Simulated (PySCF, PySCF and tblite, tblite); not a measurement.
# C₆H₉NO: a path driven as ring inversion, and NMR exchange, part 3 of 4

PySCF and tblite. Atoms count from 0. The steps go on from the part before.

### Step 17. Shieldings, start: PBE0/pcSseg-1

The job: settings as JSON, then the geometry in Å.

```
{"job": {"kind": "nmr", "xc": "PBE0", "basis": "pcSseg-1", "scf": {"guess": "huckel", "damp": 0.2}, "pop": false}, "charge": 0, "multiplicity": 1}
N      2.683342     1.179150     0.881214
C      2.045417     0.530486     0.189120
C      1.211308    -0.289147    -0.680701
C      0.415542    -1.294784     0.172022
C     -0.630629    -0.548523     0.997616
C     -1.495059     0.293913     0.061439
C     -0.596972     1.220969    -0.756273
O      0.368968     0.499889    -1.496891
H      1.874958    -0.817741    -1.378420
H      1.100343    -1.849494     0.815561
H     -0.078899    -1.996879    -0.502538
H     -1.246876    -1.258995     1.551033
H     -0.130042     0.102243     1.719494
H     -2.211493     0.889788     0.627010
H     -2.045595    -0.361087    -0.617273
H     -1.172190     1.771727    -1.503055
H     -0.099121     1.940515    -0.089267
```

The program printed:

```text
damping 0.20 in the first 6 cycles
final grid: 137800 points
cycle   1  E = -351.8823210287  dE =  7.213e+00  |g| = 6.726e+00  |ddm| = 9.990e+00
cycle   2  E = -337.5109949537  dE =  1.437e+01  |g| = 8.460e+00  |ddm| = 3.407e+01
cycle   3  E = -319.3046478904  dE =  1.821e+01  |g| = 1.164e+01  |ddm| = 3.481e+01
cycle   4  E = -277.2335128238  dE =  4.207e+01  |g| = 1.327e+01  |ddm| = 3.205e+01
cycle   5  E = -247.0168213699  dE =  3.022e+01  |g| = 1.675e+01  |ddm| = 3.780e+01
cycle   6  E = -200.6109459851  dE =  4.641e+01  |g| = 1.858e+01  |ddm| = 3.472e+01
cycle   7  E = -144.0344209580  dE =  5.658e+01  |g| = 2.210e+01  |ddm| = 3.672e+01
cycle   8  E = -310.3060957581  dE = -1.663e+02  |g| = 1.062e+01  |ddm| = 5.926e+01
cycle   9  E = -326.9698624039  dE = -1.666e+01  |g| = 9.440e+00  |ddm| = 6.102e+01
cycle  10  E = -358.1053478204  dE = -3.114e+01  |g| = 4.412e+00  |ddm| = 2.801e+01
cycle  11  E = -347.3810936373  dE =  1.072e+01  |g| = 6.485e+00  |ddm| = 1.821e+01
cycle  12  E = -362.7749277918  dE = -1.539e+01  |g| = 1.818e+00  |ddm| = 1.734e+01
cycle  13  E = -363.2769945670  dE = -5.021e-01  |g| = 1.135e+00  |ddm| = 1.952e+00
cycle  14  E = -363.4197807622  dE = -1.428e-01  |g| = 7.370e-01  |ddm| = 1.084e+00
cycle  15  E = -363.5331756823  dE = -1.134e-01  |g| = 1.698e-01  |ddm| = 4.876e-01
cycle  16  E = -363.5388072281  dE = -5.632e-03  |g| = 7.591e-02  |ddm| = 1.582e-01
cycle  17  E = -363.5399803270  dE = -1.173e-03  |g| = 2.354e-02  |ddm| = 6.929e-02
cycle  18  E = -363.5401072543  dE = -1.269e-04  |g| = 6.754e-03  |ddm| = 2.412e-02
cycle  19  E = -363.5401161121  dE = -8.858e-06  |g| = 2.955e-03  |ddm| = 9.439e-03
cycle  20  E = -363.5401179804  dE = -1.868e-06  |g| = 3.594e-04  |ddm| = 2.399e-03
cycle  21  E = -363.5401180081  dE = -2.765e-08  |g| = 1.328e-04  |ddm| = 4.087e-04
cycle  22  E = -363.5401180117  dE = -3.581e-09  |g| = 4.417e-05  |ddm| = 1.369e-04
cycle  23  E = -363.5401180121  dE = -4.386e-10  |g| = 9.591e-06  |ddm| = 4.070e-05
converged SCF energy = -363.5401180121

GIAO shielding tensors (ppm)
atom      isotropic    diamagn.    paramagn.     s11        s22        s33       span
  0 N      -43.713     339.524    -383.237   -218.787   -189.233    276.882    495.669
  1 C       64.620     262.417    -197.797    -54.745    -44.447    293.053    347.798
  2 C      121.938     245.058    -123.120    100.997    111.236    153.581     52.584
  3 C      153.029     248.302     -95.273    140.065    154.757    164.266     24.200
  4 C      163.564     247.702     -84.138    156.105    165.079    169.507     13.402
  5 C      157.260     248.835     -91.575    149.512    156.158    166.110     16.598
  6 C      119.638     244.911    -125.273     96.795    107.887    154.233     57.438
  7 O      281.895     395.804    -113.909    230.636    287.117    327.933     97.297
  8 H       27.026      27.696      -0.671     23.737     25.106     32.234      8.496
  9 H       30.081      30.115      -0.033     26.451     27.477     36.316      9.865
 10 H       29.830      30.632      -0.802     26.187     27.689     35.615      9.429
 11 H       29.960      29.952       0.007     25.140     27.440     37.298     12.158
 12 H       29.704      31.419      -1.715     26.485     28.361     34.265      7.780
 13 H       30.299      29.963       0.336     26.250     27.480     37.166     10.917
 14 H       30.118      30.463      -0.345     26.467     27.923     35.962      9.496
 15 H       27.720      28.707      -0.987     22.966     26.695     33.500     10.534
 16 H       27.642      30.453      -2.811     23.953     27.147     31.826      7.872
```

It took 19 s on 1 thread of AMD EPYC 9R45, shared host; peak memory 0.85 GiB.

This run: HOMO -7.99 eV, LUMO 0.43 eV; dipole 3.57 D.

### Step 18. Single-point energy, saddle of leg 1: PBE0/pcSseg-1

The job: settings as JSON, then the geometry in Å.

```
{"job": {"kind": "sp", "xc": "PBE0", "basis": "pcSseg-1", "scf": {"guess": "huckel", "damp": 0.2}, "pop": false}, "charge": 0, "multiplicity": 1}
N      2.247717     1.318828     1.280077
C      1.844371     0.617220     0.472857
C      1.297133    -0.248584    -0.562826
C      0.432121    -1.355292     0.051048
C     -0.636978    -0.708066     0.926479
C     -1.258678     0.557106     0.295914
C     -0.660957     1.056846    -1.039895
O      0.542082     0.467709    -1.511855
H      2.136050    -0.670603    -1.132517
H      1.041280    -2.041804     0.640041
H     -0.021107    -1.907046    -0.775266
H     -1.418642    -1.438068     1.141152
H     -0.176411    -0.434490     1.878126
H     -1.177079     1.366994     1.021642
H     -2.322803     0.387915     0.129249
H     -1.376864     0.891404    -1.851934
H     -0.491238     2.139931    -0.962292
```

The program printed:

```text
damping 0.20 in the first 6 cycles
final grid: 137800 points
cycle   1  E = -351.3838124678  dE =  7.706e+00  |g| = 6.911e+00  |ddm| = 1.013e+01
cycle   2  E = -337.6241929230  dE =  1.376e+01  |g| = 8.476e+00  |ddm| = 3.583e+01
cycle   3  E = -311.5746223850  dE =  2.605e+01  |g| = 1.265e+01  |ddm| = 3.658e+01
cycle   4  E = -283.6286430191  dE =  2.795e+01  |g| = 1.265e+01  |ddm| = 3.585e+01
cycle   5  E = -245.5934368398  dE =  3.804e+01  |g| = 1.724e+01  |ddm| = 4.025e+01
cycle   6  E = -206.3556962934  dE =  3.924e+01  |g| = 1.777e+01  |ddm| = 3.040e+01
cycle   7  E = -145.5226713887  dE =  6.083e+01  |g| = 2.293e+01  |ddm| = 2.944e+01
cycle   8  E = -302.3623587666  dE = -1.568e+02  |g| = 1.232e+01  |ddm| = 5.175e+01
cycle   9  E = -339.3800369921  dE = -3.702e+01  |g| = 7.319e+00  |ddm| = 5.294e+01
cycle  10  E = -342.6078484508  dE = -3.228e+00  |g| = 7.649e+00  |ddm| = 2.559e+01
cycle  11  E = -359.0304553354  dE = -1.642e+01  |g| = 4.003e+00  |ddm| = 1.517e+01
cycle  12  E = -357.2314952958  dE =  1.799e+00  |g| = 4.354e+00  |ddm| = 7.057e+00
cycle  13  E = -362.8365058673  dE = -5.605e+00  |g| = 1.765e+00  |ddm| = 6.233e+00
cycle  14  E = -363.2534882795  dE = -4.170e-01  |g| = 1.132e+00  |ddm| = 1.699e+00
cycle  15  E = -363.4553894379  dE = -2.019e-01  |g| = 5.309e-01  |ddm| = 9.282e-01
cycle  16  E = -363.5127299789  dE = -5.734e-02  |g| = 1.903e-01  |ddm| = 3.687e-01
cycle  17  E = -363.5203881099  dE = -7.658e-03  |g| = 1.074e-01  |ddm| = 1.949e-01
cycle  18  E = -363.5227918941  dE = -2.404e-03  |g| = 2.993e-02  |ddm| = 7.967e-02
cycle  19  E = -363.5230134378  dE = -2.215e-04  |g| = 8.392e-03  |ddm| = 3.593e-02
cycle  20  E = -363.5230301809  dE = -1.674e-05  |g| = 2.822e-03  |ddm| = 1.096e-02
cycle  21  E = -363.5230319407  dE = -1.760e-06  |g| = 6.162e-04  |ddm| = 2.383e-03
cycle  22  E = -363.5230320268  dE = -8.608e-08  |g| = 1.223e-04  |ddm| = 7.287e-04
cycle  23  E = -363.5230320299  dE = -3.075e-09  |g| = 4.913e-05  |ddm| = 1.807e-04
cycle  24  E = -363.5230320304  dE = -4.694e-10  |g| = 2.226e-05  |ddm| = 5.910e-05
converged SCF energy = -363.5230320304
```

It took 14 s on 1 thread of AMD EPYC 9R45, shared host; peak memory 0.71 GiB.

This run: HOMO -7.73 eV, LUMO 0.40 eV; dipole 3.55 D.

### Step 19. Shieldings, end: PBE0/pcSseg-1

The job: settings as JSON, then the geometry in Å.

```
{"job": {"kind": "nmr", "xc": "PBE0", "basis": "pcSseg-1", "scf": {"guess": "huckel", "damp": 0.2}, "pop": false}, "charge": 0, "multiplicity": 1}
N      3.743807     0.219513    -0.131224
C      2.616677     0.136109    -0.295244
C      1.185244    -0.014978    -0.479901
C      0.598543    -0.850511     0.672694
C     -0.913788    -0.957620     0.489063
C     -1.504012     0.446116     0.367021
C     -0.793194     1.197421    -0.758472
O      0.598509     1.269459    -0.547660
H      1.022102    -0.550104    -1.436424
H      0.823684    -0.347971     1.615891
H      1.065736    -1.836522     0.683133
H     -1.133212    -1.527745    -0.418012
H     -1.355747    -1.486006     1.335092
H     -1.356784     0.987484     1.303434
H     -2.572691     0.400959     0.156105
H     -0.999272     0.703768    -1.722281
H     -1.128151     2.234810    -0.814526
```

The program printed:

```text
damping 0.20 in the first 6 cycles
final grid: 137800 points
cycle   1  E = -352.9262349456  dE =  6.254e+00  |g| = 6.271e+00  |ddm| = 1.001e+01
cycle   2  E = -337.4644571599  dE =  1.546e+01  |g| = 8.529e+00  |ddm| = 3.351e+01
cycle   3  E = -316.6237566161  dE =  2.084e+01  |g| = 1.114e+01  |ddm| = 3.447e+01
cycle   4  E = -222.5109694728  dE =  9.411e+01  |g| = 1.845e+01  |ddm| = 4.465e+01
cycle   5  E = -227.2183701939  dE = -4.707e+00  |g| = 1.860e+01  |ddm| = 4.873e+01
cycle   6  E = -77.6498725713  dE =  1.496e+02  |g| = 2.188e+01  |ddm| = 2.820e+01
cycle   7  E = 19.7470197136  dE =  9.740e+01  |g| = 2.826e+01  |ddm| = 2.758e+01
cycle   8  E = -293.9663326094  dE = -3.137e+02  |g| = 1.350e+01  |ddm| = 3.452e+01
cycle   9  E = -323.0866869784  dE = -2.912e+01  |g| = 9.012e+00  |ddm| = 6.544e+01
cycle  10  E = -352.2038189261  dE = -2.912e+01  |g| = 4.244e+00  |ddm| = 6.267e+01
cycle  11  E = -325.0742887821  dE =  2.713e+01  |g| = 9.188e+00  |ddm| = 5.619e+01
cycle  12  E = -347.2804117405  dE = -2.221e+01  |g| = 6.148e+00  |ddm| = 4.676e+01
cycle  13  E = -355.4474841998  dE = -8.167e+00  |g| = 4.284e+00  |ddm| = 1.277e+01
cycle  14  E = -355.9479421250  dE = -5.005e-01  |g| = 3.755e+00  |ddm| = 3.532e+00
cycle  15  E = -363.2390301018  dE = -7.291e+00  |g| = 1.086e+00  |ddm| = 3.782e+00
cycle  16  E = -363.2667156922  dE = -2.769e-02  |g| = 1.137e+00  |ddm| = 1.504e+00
cycle  17  E = -363.4928884071  dE = -2.262e-01  |g| = 4.434e-01  |ddm| = 9.999e-01
cycle  18  E = -363.5348374239  dE = -4.195e-02  |g| = 1.062e-01  |ddm| = 3.003e-01
cycle  19  E = -363.5377233077  dE = -2.886e-03  |g| = 3.850e-02  |ddm| = 1.376e-01
cycle  20  E = -363.5380657918  dE = -3.425e-04  |g| = 1.628e-02  |ddm| = 4.758e-02
cycle  21  E = -363.5381073495  dE = -4.156e-05  |g| = 6.584e-03  |ddm| = 1.514e-02
cycle  22  E = -363.5381150235  dE = -7.674e-06  |g| = 1.491e-03  |ddm| = 5.994e-03
cycle  23  E = -363.5381154649  dE = -4.414e-07  |g| = 4.357e-04  |ddm| = 1.683e-03
cycle  24  E = -363.5381155061  dE = -4.119e-08  |g| = 9.179e-05  |ddm| = 4.657e-04
cycle  25  E = -363.5381155078  dE = -1.740e-09  |g| = 3.608e-05  |ddm| = 1.339e-04
cycle  26  E = -363.5381155081  dE = -3.201e-10  |g| = 5.631e-06  |ddm| = 4.163e-05
converged SCF energy = -363.5381155081

GIAO shielding tensors (ppm)
atom      isotropic    diamagn.    paramagn.     s11        s22        s33       span
  0 N      -37.027     339.859    -376.886   -205.530   -183.012    277.461    482.991
  1 C       63.874     258.815    -194.942    -55.824    -48.955    296.399    352.223
  2 C      119.711     243.265    -123.554     99.173    108.202    151.758     52.585
  3 C      151.269     248.717     -97.448    141.679    151.739    160.388     18.709
  4 C      159.833     246.720     -86.887    155.509    158.286    165.705     10.195
  5 C      157.736     248.530     -90.794    148.986    156.871    167.351     18.365
  6 C      115.218     243.662    -128.444     90.614    102.248    152.790     62.176
  7 O      275.211     395.052    -119.841    239.049    270.491    316.092     77.043
  8 H       27.760      28.550      -0.790     25.387     25.987     31.906      6.519
  9 H       29.883      30.878      -0.995     26.409     28.900     34.341      7.932
 10 H       29.989      30.263      -0.274     25.658     28.612     35.697     10.038
 11 H       30.327      30.590      -0.262     26.888     28.264     35.830      8.942
 12 H       29.772      29.578       0.194     25.043     27.347     36.927     11.884
 13 H       30.093      30.292      -0.199     26.810     27.785     35.684      8.874
 14 H       30.397      29.362       1.035     26.169     27.645     37.378     11.210
 15 H       28.252      29.259      -1.007     23.308     27.758     33.689     10.381
 16 H       27.458      28.106      -0.648     22.709     26.625     33.041     10.332
```

It took 21 s on 1 thread of AMD EPYC 9R45, shared host; peak memory 0.85 GiB.

In short: HOMO -7.93 eV, LUMO 0.46 eV; dipole 5.14 D.

### Step 20. Single-point energy, minimum 1: PBE0/pcSseg-1

The job: settings as JSON, then the geometry in Å.

```
{"job": {"kind": "sp", "xc": "PBE0", "basis": "pcSseg-1", "scf": {"guess": "huckel", "damp": 0.2}, "pop": false}, "charge": 0, "multiplicity": 1}
N      2.315100     1.167077     1.519645
C      1.874909     0.593748     0.634027
C      1.306656    -0.128932    -0.498897
C      0.413507    -1.269190     0.007800
C     -0.749084    -0.703372     0.836215
C     -1.099922     0.716919     0.369961
C     -0.770194     0.875810    -1.109117
O      0.618137     0.752373    -1.369741
H      2.148519    -0.527826    -1.084222
H      1.010086    -1.964506     0.599263
H      0.036694    -1.804797    -0.865805
H     -1.614939    -1.358997     0.730486
H     -0.476624    -0.678337     1.892153
H     -0.521867     1.451563     0.934410
H     -2.157344     0.924763     0.531751
H     -1.322547     0.126944    -1.696799
H     -1.045665     1.869773    -1.470796
```

The program printed:

```text
damping 0.20 in the first 6 cycles
final grid: 137800 points
cycle   1  E = -351.1856877483  dE =  7.909e+00  |g| = 6.904e+00  |ddm| = 1.026e+01
cycle   2  E = -334.5603821048  dE =  1.663e+01  |g| = 9.072e+00  |ddm| = 3.449e+01
cycle   3  E = -312.7413066881  dE =  2.182e+01  |g| = 1.232e+01  |ddm| = 3.589e+01
cycle   4  E = -269.7474623031  dE =  4.299e+01  |g| = 1.413e+01  |ddm| = 3.269e+01
cycle   5  E = -238.8295376451  dE =  3.092e+01  |g| = 1.798e+01  |ddm| = 3.794e+01
cycle   6  E = -195.8823888549  dE =  4.295e+01  |g| = 1.951e+01  |ddm| = 2.869e+01
cycle   7  E = -90.2508446004  dE =  1.056e+02  |g| = 2.280e+01  |ddm| = 3.505e+01
cycle   8  E = -311.6923872283  dE = -2.214e+02  |g| = 9.118e+00  |ddm| = 6.155e+01
cycle   9  E = -290.4686015620  dE =  2.122e+01  |g| = 1.283e+01  |ddm| = 6.091e+01
cycle  10  E = -348.9731410883  dE = -5.850e+01  |g| = 6.937e+00  |ddm| = 2.017e+01
cycle  11  E = -362.2581856639  dE = -1.329e+01  |g| = 2.316e+00  |ddm| = 8.962e+00
cycle  12  E = -362.0348023720  dE =  2.234e-01  |g| = 2.650e+00  |ddm| = 3.394e+00
cycle  13  E = -363.3501161798  dE = -1.315e+00  |g| = 8.827e-01  |ddm| = 2.302e+00
cycle  14  E = -363.4996079567  dE = -1.495e-01  |g| = 3.894e-01  |ddm| = 7.704e-01
cycle  15  E = -363.5228152565  dE = -2.321e-02  |g| = 1.728e-01  |ddm| = 3.428e-01
cycle  16  E = -363.5295538824  dE = -6.739e-03  |g| = 4.465e-02  |ddm| = 1.859e-01
cycle  17  E = -363.5299567136  dE = -4.028e-04  |g| = 1.039e-02  |ddm| = 4.365e-02
cycle  18  E = -363.5299790982  dE = -2.238e-05  |g| = 4.196e-03  |ddm| = 1.206e-02
cycle  19  E = -363.5299831169  dE = -4.019e-06  |g| = 4.708e-04  |ddm| = 3.669e-03
cycle  20  E = -363.5299831653  dE = -4.844e-08  |g| = 1.533e-04  |ddm| = 6.732e-04
cycle  21  E = -363.5299831705  dE = -5.159e-09  |g| = 4.965e-05  |ddm| = 1.813e-04
cycle  22  E = -363.5299831710  dE = -5.438e-10  |g| = 1.126e-05  |ddm| = 5.505e-05
converged SCF energy = -363.5299831710
```

Wall time 13 s (1 thread of AMD EPYC 9R45, shared host); peak memory 0.71 GiB.

Key values: HOMO -7.93 eV, LUMO 0.54 eV; dipole 4.03 D.

**Single-point energy, saddle of leg 2: PBE0/pcSseg-1**

The job: settings as JSON, then the geometry in Å.

```
{"job": {"kind": "sp", "xc": "PBE0", "basis": "pcSseg-1", "scf": {"guess": "huckel", "damp": 0.2}, "pop": false}, "charge": 0, "multiplicity": 1}
N      2.364556     1.442590     1.169327
C      1.875109     0.729855     0.420828
C      1.267871    -0.180835    -0.543461
C      0.506100    -1.305828     0.184398
C     -0.861854    -0.819392     0.698443
C     -1.046622     0.673357     0.433156
C     -0.777322     0.972789    -1.035920
O      0.481285     0.494912    -1.497736
H      2.095325    -0.612462    -1.125130
H      1.128324    -1.667306     1.004745
H      0.370019    -2.126586    -0.521090
H     -1.657981    -1.365826     0.188784
H     -0.956830    -1.014015     1.767114
H     -0.368430     1.253908     1.061337
H     -2.066494     0.976373     0.672283
H     -1.545634     0.494588    -1.658010
H     -0.807421     2.053878    -1.219068
```

The program printed:

```text
damping 0.20 in the first 6 cycles
final grid: 137800 points
cycle   1  E = -351.4075324386  dE =  7.688e+00  |g| = 6.851e+00  |ddm| = 9.971e+00
cycle   2  E = -335.9228002471  dE =  1.548e+01  |g| = 8.855e+00  |ddm| = 3.531e+01
cycle   3  E = -314.0615178596  dE =  2.186e+01  |g| = 1.225e+01  |ddm| = 3.584e+01
cycle   4  E = -275.1342018290  dE =  3.893e+01  |g| = 1.358e+01  |ddm| = 2.697e+01
cycle   5  E = -243.6929637421  dE =  3.144e+01  |g| = 1.706e+01  |ddm| = 3.119e+01
cycle   6  E = -204.9613635513  dE =  3.873e+01  |g| = 1.853e+01  |ddm| = 2.908e+01
cycle   7  E = -144.0149260865  dE =  6.095e+01  |g| = 2.205e+01  |ddm| = 3.166e+01
cycle   8  E = -312.0670745638  dE = -1.681e+02  |g| = 1.057e+01  |ddm| = 6.403e+01
cycle   9  E = -335.7421685390  dE = -2.368e+01  |g| = 8.292e+00  |ddm| = 6.389e+01
cycle  10  E = -360.3387602686  dE = -2.460e+01  |g| = 3.599e+00  |ddm| = 2.172e+01
cycle  11  E = -359.4276024339  dE =  9.112e-01  |g| = 3.907e+00  |ddm| = 9.747e+00
cycle  12  E = -363.2124974114  dE = -3.785e+00  |g| = 1.226e+00  |ddm| = 8.319e+00
cycle  13  E = -363.4170435626  dE = -2.045e-01  |g| = 7.055e-01  |ddm| = 1.344e+00
cycle  14  E = -363.5115066031  dE = -9.446e-02  |g| = 2.796e-01  |ddm| = 5.591e-01
cycle  15  E = -363.5237102561  dE = -1.220e-02  |g| = 1.483e-01  |ddm| = 2.713e-01
cycle  16  E = -363.5284965246  dE = -4.786e-03  |g| = 2.978e-02  |ddm| = 1.137e-01
cycle  17  E = -363.5286404014  dE = -1.439e-04  |g| = 1.167e-02  |ddm| = 2.492e-02
cycle  18  E = -363.5286703867  dE = -2.999e-05  |g| = 2.430e-03  |ddm| = 9.819e-03
cycle  19  E = -363.5286716025  dE = -1.216e-06  |g| = 8.500e-04  |ddm| = 2.589e-03
cycle  20  E = -363.5286717770  dE = -1.745e-07  |g| = 1.183e-04  |ddm| = 7.683e-04
cycle  21  E = -363.5286717802  dE = -3.235e-09  |g| = 3.659e-05  |ddm| = 1.565e-04
cycle  22  E = -363.5286717805  dE = -2.661e-10  |g| = 1.570e-05  |ddm| = 4.413e-05
converged SCF energy = -363.5286717805
```

It took 14 s on 1 thread of AMD EPYC 9R45, shared host; peak memory 0.7 GiB.

In short: HOMO -7.84 eV, LUMO 0.48 eV; dipole 3.74 D.

(Continued in part 4 of 4.)
